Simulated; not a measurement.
# TiBr3 (ReO3 type): from the first guess to the electronic structure

What volume does TiBr3 (ReO3 type) take, and is it a metal or an insulator at this level? The pressure is brought towards zero step by step, and the electronic structure follows. The cell was built by placing the elements on the sites of a structure type; the runs don't test whether it is the stable form.

Program: an electronic-structure code. Level of theory: DFT PBEsol, scalar-relativistic, plane waves, PAW. These are calculated values, not measurements.

1 further run of the same task is left out (it didn't finish).

### 1 The system as given

It takes space group Pm-3m (No. 221, cubic). The conventional cell has a = 5.260 Å, b = 5.260 Å, c = 5.260 Å, α = 90.00°, β = 90.00°, γ = 90.00°. Ti (site symmetry m-3m) is surrounded by 6 Br at 2.63 Å. Around Br (site symmetry 4/mmm) lie 2 Ti at 2.63 Å.

As a file:

```
CELL_PARAMETERS angstrom
5.26000 0.00000 0.00000
0.00000 5.26000 0.00000
0.00000 0.00000 5.26000
ATOMIC_POSITIONS crystal
Ti 0.00000 0.00000 0.00000
Br 0.50000 0.00000 0.00000
Br 0.00000 0.00000 0.50000
Br 0.00000 0.50000 0.00000
```

Starting moments: Ti 1.00 μB.

### 2 The first run

Contents of input.yaml:

```yaml
crystal:
  lattice:
    - [5.26, 0.0, 0.0]
    - [0.0, 5.26, 0.0]
    - [0.0, 0.0, 5.26]
  atoms:
    - { symbol: Ti, position: [0.0, 0.0, 0.0], spin: 1.0 }
    - { symbol: Br, position: [0.5, 0.0, 0.0] }
    - { symbol: Br, position: [0.0, 0.0, 0.5] }
    - { symbol: Br, position: [0.0, 0.5, 0.0] }
basis:
  ecutwfc: 420
  ecutrho_ratio: 4
kpoints:
  mp_grid: { grid: [6, 6, 6] }
hamiltonian:
  xc: pbesol
scf:
  occupations: { method: gaussian, width: 0.05 }
output:
  forces: true
  stress: true
  eigenvalues: true
  populations: true
magnetization:
  spin_polarized: true
```

Launch:

```bash
> dft run input.yaml --threads 4 --pin off --max-ram 4096MiB --backend cpu --events-out ev --progress --plain --runs-dir out
```

Output (excerpt; [...] marks lines left out):

```text
Warning: RAYON_NUM_THREADS=4 ignored (pool sized by the plan → 4); use --threads N
[...]
Pseudopotentials: kind: paw
Pseudopotential: Ti, paw, valence charge 12, recommended cutoff 420 eV (normal), Ti.paw
Pseudopotential: Br, paw, valence charge 7, recommended cutoff 420 eV (normal), Br.paw
Functional definition: PBEsol
[...]
Crystal: 4 atoms, lattice volume = 145.532 Å³
Basis set: ecut = 420 eV, 2897 PW (Γ), exchange–correlation on 72×72×72 points (8 copies of the dense FFT grid, shifted against one another)
Bands: 21, of which v1, the nominal top of the filled ones, is band 17 counted from 1 (16 counted from 0)
Symmetry: 48 space group operations
Space group: Pm-3m (ITA 221), of the structure as read, at distance tolerance 5.3e-5 Å
Magnetic group: BNS 221.92 (UNI 1594), of the structure as read, at distance tolerance 5.3e-5 Å
k-points: 20 of 216
[...]
Starting moments: Σ|m| = 1 μB on 1 of 4 sites
[...]
SCF iter   1: F=—  HF=-10687.169941 eV  |F-HF|=—  |Δ(HF+E_count)|=         —  Δρ=8.28e-3 (↑8.28e-3 ↓7.43e-3)  dr2=4.75e-1  dr2_m=1.10e-2  M=0.885 μB ∫|m|=1.036 μB  β_m=0.30  ethr=1.42e-3  ⟨swp⟩=1.1  Hψ=11286  notcnv=0
[...]
spin=Collinear: Resta preconditioning applied to the charge; magnetization (m = ρ↑ − ρ↓) channel mixes plain (no charge-response kernel on spin).
[...]
SCF iter  11: F=-10687.183775 eV  HF=-10687.183775 eV  |F-HF|=4.37e-10  |Δ(HF+E_count)|=   3.20e-9  Δρ=3.38e-7 (↑3.38e-7 ↓2.01e-7)  dr2=6.80e-10  dr2_m=1.25e-11  M=1.000 μB ∫|m|=1.164 μB  ethr=2.42e-11  ⟨swp⟩=7.1  Hψ=3903  notcnv=0
[...]
SCF converged after 11 iterations
Magnetization: 1.0000 μB (17.0000 up, 16.0000 down)
Absolute magnetization: 1.1638 μB (∫|ρ↑−ρ↓|, with the PAW one-centre terms)
Spin contamination: 0.0183 ħ² per cell (⟨S²⟩ above its minimum at these occupations)
Per-site moments (μB) at R_I (Å): [(0.8777992248078911, 1.084875), (-0.02277261950054964, 1.084875), (-0.022772619500549603, 1.084875), (-0.022772619500549415, 1.084875)]
Free energy (F): -10687.183775 eV
[...]
E sigma→0 (E₀):  -10687.178675 eV
Entropy (-TS):   -0.010199 eV (-2.550 meV/atom)
Fermi energy:    2.479459 eV
[...]
--- Forces (eV/Å), atoms counted from 1 ---
  atom   1  Ti    -0.00000000     0.00000000     0.00000000
  atom   2  Br    -0.00000000    -0.00000000     0.00000000
  atom   3  Br     0.00000000    -0.00000000    -0.00000000
  atom   4  Br     0.00000000     0.00000000     0.00000000
[...]
--- Stress (GPa, compression-positive) ---
       -3.720609       0.000000       0.000000
       -0.000000      -3.720609       0.000000
        0.000000       0.000000      -3.720609
  P = ⅓ Tr σ = -3.7206 GPa (-37.206 kbar)
--- Band table (eV; the first three rows and the last of 40) ---
  k-point 0 ↑: bands = ["-56.0586", "-32.3881", "-32.3881", "-32.3881", "-12.9860", "-12.3138", "-12.3138", "-2.0203", "-2.0203", "-2.0203", "0.2904", "0.2904", "0.2904", "0.5250", "0.5250", "0.5250", "1.7247", "1.7247", "1.7247", "2.5140", "2.5140", "5.2468", "6.7954", "9.4386", "9.4386"]
[...]
--- Löwdin populations: 4 sites ---
  site symbol       q [e]    m [muB]
     0     Ti     11.1967     1.1004
     1     Br      7.2287    -0.0386
     2     Br      7.2287    -0.0386
     3     Br      7.2287    -0.0386
  spilling = 0.003556 (of n_electrons = 33.000000)
```

Run time: 7.2 s. Hardware: 4 threads of Arm Neoverse N1, shared host; peak memory 0.56 GiB.

In short: volume 36.383 Å³/atom, pressure -3.72 GPa, metallic, moments in the atoms' spheres Ti 0.88 μB.

### 3 Stepping to 35.480 Å³/atom

input.yaml: that of step 2 with these lines changed.

```diff
@@ -2,7 +2,7 @@
   lattice:
-    - [5.26, 0.0, 0.0]
-    - [0.0, 5.26, 0.0]
-    - [0.0, 0.0, 5.26]
+    - [5.216145603, 0.0, 0.0]
+    - [0.0, 5.216145603, 0.0]
+    - [0.0, 0.0, 5.216145603]
   atoms:
-    - { symbol: Ti, position: [0.0, 0.0, 0.0], spin: 1.0 }
+    - { symbol: Ti, position: [0.0, 0.0, 0.0], spin: 0.97 }
     - { symbol: Br, position: [0.5, 0.0, 0.0] }
```

Launch:

```bash
> dft run input.yaml --threads 4 --pin off --max-ram 4096MiB --backend cpu --events-out ev --progress --plain --runs-dir out
```

Output (excerpt; [...] marks lines left out):

```text
Warning: RAYON_NUM_THREADS=4 ignored (pool sized by the plan → 4); use --threads N
[...]
Pseudopotentials: kind: paw
Pseudopotential: Ti, paw, valence charge 12, recommended cutoff 420 eV (normal), Ti.paw
Pseudopotential: Br, paw, valence charge 7, recommended cutoff 420 eV (normal), Br.paw
Functional definition: PBEsol
[...]
Crystal: 4 atoms, lattice volume = 141.922 Å³
Basis set: ecut = 420 eV, 2777 PW (Γ), exchange–correlation on 72×72×72 points (8 copies of the dense FFT grid, shifted against one another)
Bands: 21, of which v1, the nominal top of the filled ones, is band 17 counted from 1 (16 counted from 0)
Symmetry: 48 space group operations
Space group: Pm-3m (ITA 221), of the structure as read, at distance tolerance 5.2e-5 Å
Magnetic group: BNS 221.92 (UNI 1594), of the structure as read, at distance tolerance 5.2e-5 Å
k-points: 20 of 216
[...]
Starting moments: Σ|m| = 0.97 μB on 1 of 4 sites
[...]
Free energy (F): -10687.260668 eV
[...]
E sigma→0 (E₀):  -10687.255619 eV
Entropy (-TS):   -0.010098 eV (-2.525 meV/atom)
Fermi energy:    2.751912 eV
[...]
--- Forces (eV/Å), atoms counted from 1 ---
  atom   1  Ti    -0.00000000     0.00000000     0.00000000
  atom   2  Br     0.00000000    -0.00000000    -0.00000000
  atom   3  Br     0.00000000     0.00000000     0.00000000
  atom   4  Br     0.00000000     0.00000000     0.00000000
[...]
--- Stress (GPa, compression-positive) ---
       -3.088086      -0.000000       0.000000
        0.000000      -3.088086       0.000000
        0.000000       0.000000      -3.088086
  P = ⅓ Tr σ = -3.0881 GPa (-30.881 kbar)
--- Band table (eV; the first three rows and the last of 40) ---
[... band rows left out ...]
[...]
--- Löwdin populations: 4 sites ---
  site symbol       q [e]    m [muB]
     0     Ti     11.2226     1.0887
     1     Br      7.2195    -0.0350
     2     Br      7.2195    -0.0350
     3     Br      7.2195    -0.0350
  spilling = 0.003602 (of n_electrons = 33.000000)
```

Wall time 6.9 s (4 threads of Arm Neoverse N1, shared host); peak memory 0.55 GiB.

Read off: volume 35.480 Å³/atom, pressure -3.09 GPa, metallic, moments in the atoms' spheres Ti 0.86 μB.

### 4 Volume 32.320 Å³/atom

input.yaml: that of step 3 with these lines changed.

```diff
@@ -2,7 +2,7 @@
   lattice:
-    - [5.216145603, 0.0, 0.0]
-    - [0.0, 5.216145603, 0.0]
-    - [0.0, 0.0, 5.216145603]
+    - [5.0564110831, 0.0, 0.0]
+    - [0.0, 5.0564110831, 0.0]
+    - [0.0, 0.0, 5.0564110831]
   atoms:
-    - { symbol: Ti, position: [0.0, 0.0, 0.0], spin: 0.97 }
+    - { symbol: Ti, position: [0.0, 0.0, 0.0], spin: 0.95 }
     - { symbol: Br, position: [0.5, 0.0, 0.0] }
```

Launch:

```bash
> dft run input.yaml --threads 4 --pin off --max-ram 4096MiB --backend cpu --events-out ev --progress --plain --runs-dir out
```

Output (excerpt; [...] marks lines left out):

```text
Warning: RAYON_NUM_THREADS=4 ignored (pool sized by the plan → 4); use --threads N
[...]
Pseudopotentials: kind: paw
Pseudopotential: Ti, paw, valence charge 12, recommended cutoff 420 eV (normal), Ti.paw
Pseudopotential: Br, paw, valence charge 7, recommended cutoff 420 eV (normal), Br.paw
Functional definition: PBEsol
[...]
Crystal: 4 atoms, lattice volume = 129.279 Å³
Basis set: ecut = 420 eV, 2517 PW (Γ), exchange–correlation on 72×72×72 points (8 copies of the dense FFT grid, shifted against one another)
Bands: 21, of which v1, the nominal top of the filled ones, is band 17 counted from 1 (16 counted from 0)
Symmetry: 48 space group operations
Space group: Pm-3m (ITA 221), of the structure as read, at distance tolerance 5.1e-5 Å
Magnetic group: BNS 221.92 (UNI 1594), of the structure as read, at distance tolerance 5.1e-5 Å
k-points: 20 of 216
[...]
Starting moments: Σ|m| = 0.95 μB on 1 of 4 sites
[...]
Free energy (F): -10687.403102 eV
[...]
E sigma→0 (E₀):  -10687.400825 eV
Entropy (-TS):   -0.004554 eV (-1.139 meV/atom)
Fermi energy:    3.839563 eV
[...]
--- Forces (eV/Å), atoms counted from 1 ---
  atom   1  Ti    -0.00000000    -0.00000000     0.00000000
  atom   2  Br     0.00000000    -0.00000000    -0.00000000
  atom   3  Br     0.00000000     0.00000000    -0.00000000
  atom   4  Br     0.00000000    -0.00000000     0.00000000
[...]
--- Stress (GPa, compression-positive) ---
       -0.500492      -0.000000       0.000000
       -0.000000      -0.500492       0.000000
        0.000000       0.000000      -0.500492
  P = ⅓ Tr σ = -0.5005 GPa (-5.005 kbar)
--- Band table (eV; the first three rows and the last of 40) ---
[... band rows left out ...]
[...]
--- Löwdin populations: 4 sites ---
  site symbol       q [e]    m [muB]
     0     Ti     11.3588     0.5297
     1     Br      7.1703    -0.0133
     2     Br      7.1703    -0.0133
     3     Br      7.1703    -0.0133
  spilling = 0.003947 (of n_electrons = 33.000000)
```

It took 7.2 s on 4 threads of Arm Neoverse N1, shared host; peak memory 0.54 GiB.

Read off: volume 32.320 Å³/atom, pressure -0.50 GPa, metallic, moments in the atoms' spheres Ti 0.41 μB.

### 5 Next volume: 31.862 Å³/atom

input.yaml: that of step 4 with these lines changed.

```diff
@@ -2,7 +2,7 @@
   lattice:
-    - [5.0564110831, 0.0, 0.0]
-    - [0.0, 5.0564110831, 0.0]
-    - [0.0, 0.0, 5.0564110831]
+    - [5.0324178006, 0.0, 0.0]
+    - [0.0, 5.0324178006, 0.0]
+    - [0.0, 0.0, 5.0324178006]
   atoms:
-    - { symbol: Ti, position: [0.0, 0.0, 0.0], spin: 0.95 }
+    - { symbol: Ti, position: [0.0, 0.0, 0.0], spin: 0.45 }
     - { symbol: Br, position: [0.5, 0.0, 0.0] }
```

Launch:

```bash
> dft run input.yaml --threads 4 --pin off --max-ram 4096MiB --backend cpu --events-out ev --progress --plain --runs-dir out
```

Output (excerpt; [...] marks lines left out):

```text
Warning: RAYON_NUM_THREADS=4 ignored (pool sized by the plan → 4); use --threads N
[...]
Pseudopotentials: kind: paw
Pseudopotential: Ti, paw, valence charge 12, recommended cutoff 420 eV (normal), Ti.paw
Pseudopotential: Br, paw, valence charge 7, recommended cutoff 420 eV (normal), Br.paw
Functional definition: PBEsol
[...]
Crystal: 4 atoms, lattice volume = 127.447 Å³
Basis set: ecut = 420 eV, 2517 PW (Γ), exchange–correlation on 72×72×72 points (8 copies of the dense FFT grid, shifted against one another)
Bands: 21, of which v1, the nominal top of the filled ones, is band 17 counted from 1 (16 counted from 0)
Symmetry: 48 space group operations
Space group: Pm-3m (ITA 221), of the structure as read, at distance tolerance 5.0e-5 Å
Magnetic group: BNS 221.92 (UNI 1594), of the structure as read, at distance tolerance 5.0e-5 Å
k-points: 20 of 216
[...]
Starting moments: Σ|m| = 0.45 μB on 1 of 4 sites
[...]
Free energy (F): -10687.405386 eV
[...]
E sigma→0 (E₀):  -10687.403112 eV
Entropy (-TS):   -0.004546 eV (-1.137 meV/atom)
Fermi energy:    3.985375 eV
[...]
--- Forces (eV/Å), atoms counted from 1 ---
  atom   1  Ti    -0.00000000     0.00000000    -0.00000000
  atom   2  Br     0.00000000    -0.00000000    -0.00000000
  atom   3  Br     0.00000000     0.00000000     0.00000000
  atom   4  Br     0.00000000    -0.00000000     0.00000000
[...]
--- Stress (GPa, compression-positive) ---
        0.106986      -0.000000       0.000000
       -0.000000       0.106986       0.000000
        0.000000       0.000000       0.106986
  P = ⅓ Tr σ = 0.1070 GPa (1.070 kbar)
--- Band table (eV; the first three rows and the last of 40) ---
[... band rows left out ...]
[...]
--- Löwdin populations: 4 sites ---
  site symbol       q [e]    m [muB]
     0     Ti     11.3761     0.5266
     1     Br      7.1640    -0.0124
     2     Br      7.1640    -0.0124
     3     Br      7.1640    -0.0124
  spilling = 0.003994 (of n_electrons = 33.000000)
```

It took 5.5 s on 4 threads of Arm Neoverse N1, shared host; peak memory 0.52 GiB.

Result: volume 31.862 Å³/atom, pressure 0.11 GPa, metallic, moments in the atoms' spheres Ti 0.40 μB.

### 6 Stepping to 31.940 Å³/atom

input.yaml: that of step 5 with these lines changed.

```diff
@@ -2,7 +2,7 @@
   lattice:
-    - [5.0324178006, 0.0, 0.0]
-    - [0.0, 5.0324178006, 0.0]
-    - [0.0, 0.0, 5.0324178006]
+    - [5.0365250566, 0.0, 0.0]
+    - [0.0, 5.0365250566, 0.0]
+    - [0.0, 0.0, 5.0365250566]
   atoms:
-    - { symbol: Ti, position: [0.0, 0.0, 0.0], spin: 0.45 }
+    - { symbol: Ti, position: [0.0, 0.0, 0.0], spin: 0.44 }
     - { symbol: Br, position: [0.5, 0.0, 0.0] }
```

Launch:

```bash
> dft run input.yaml --threads 4 --pin off --max-ram 4096MiB --backend cpu --events-out ev --progress --plain --runs-dir out
```

Output (excerpt; [...] marks lines left out):

```text
Warning: RAYON_NUM_THREADS=4 ignored (pool sized by the plan → 4); use --threads N
[...]
Pseudopotentials: kind: paw
Pseudopotential: Ti, paw, valence charge 12, recommended cutoff 420 eV (normal), Ti.paw
Pseudopotential: Br, paw, valence charge 7, recommended cutoff 420 eV (normal), Br.paw
Functional definition: PBEsol
[...]
Crystal: 4 atoms, lattice volume = 127.759 Å³
Basis set: ecut = 420 eV, 2517 PW (Γ), exchange–correlation on 72×72×72 points (8 copies of the dense FFT grid, shifted against one another)
Bands: 21, of which v1, the nominal top of the filled ones, is band 17 counted from 1 (16 counted from 0)
Symmetry: 48 space group operations
Space group: Pm-3m (ITA 221), of the structure as read, at distance tolerance 5.0e-5 Å
Magnetic group: BNS 221.92 (UNI 1594), of the structure as read, at distance tolerance 5.0e-5 Å
k-points: 20 of 216
[...]
Starting moments: Σ|m| = 0.44 μB on 1 of 4 sites
[...]
Free energy (F): -10687.405507 eV
[...]
E sigma→0 (E₀):  -10687.403233 eV
Entropy (-TS):   -0.004547 eV (-1.137 meV/atom)
Fermi energy:    3.960270 eV
[...]
--- Forces (eV/Å), atoms counted from 1 ---
  atom   1  Ti    -0.00000000     0.00000000     0.00000000
  atom   2  Br     0.00000000    -0.00000000     0.00000000
  atom   3  Br     0.00000000     0.00000000     0.00000000
  atom   4  Br     0.00000000     0.00000000     0.00000000
[...]
--- Stress (GPa, compression-positive) ---
       -0.000340      -0.000000       0.000000
       -0.000000      -0.000340       0.000000
       -0.000000       0.000000      -0.000340
  P = ⅓ Tr σ = -0.0003 GPa (-0.003 kbar)
--- Band table (eV; the first three rows and the last of 40) ---
[... band rows left out ...]
[...]
--- Löwdin populations: 4 sites ---
  site symbol       q [e]    m [muB]
     0     Ti     11.3731     0.5271
     1     Br      7.1651    -0.0125
     2     Br      7.1651    -0.0125
     3     Br      7.1651    -0.0125
  spilling = 0.003986 (of n_electrons = 33.000000)
```

Wall time 5.5 s (4 threads of Arm Neoverse N1, shared host); peak memory 0.52 GiB.

Read off: volume 31.940 Å³/atom, pressure 0.00 GPa, metallic, moments in the atoms' spheres Ti 0.40 μB.

### 7 The way to zero pressure

```csv
step,level,mesh,relaxed,volume (Å³/atom),pressure (GPa)
2,PBEsol,6×6×6,nothing,36.383,-3.72
3,PBEsol,6×6×6,nothing,35.480,-3.09
4,PBEsol,6×6×6,nothing,32.320,-0.50
5,PBEsol,6×6×6,nothing,31.862,0.11
6,PBEsol,6×6×6,nothing,31.940,0.00
```

The cell before and after:

| cell as typed | before | after | change |
| --- | --- | --- | --- |
| a (Å) | 5.260 | 5.037 | -4.2 % |
| b (Å) | 5.260 | 5.037 | -4.2 % |
| c (Å) | 5.260 | 5.037 | -4.2 % |
| volume (Å³/atom) | 36.383 | 31.940 | -12.2 % |
| shortest distance (Å) | 2.630 | 2.518 | -4.2 % |
| space group | Pm-3m | Pm-3m | same |

(Part 1 of 2 ends here.)
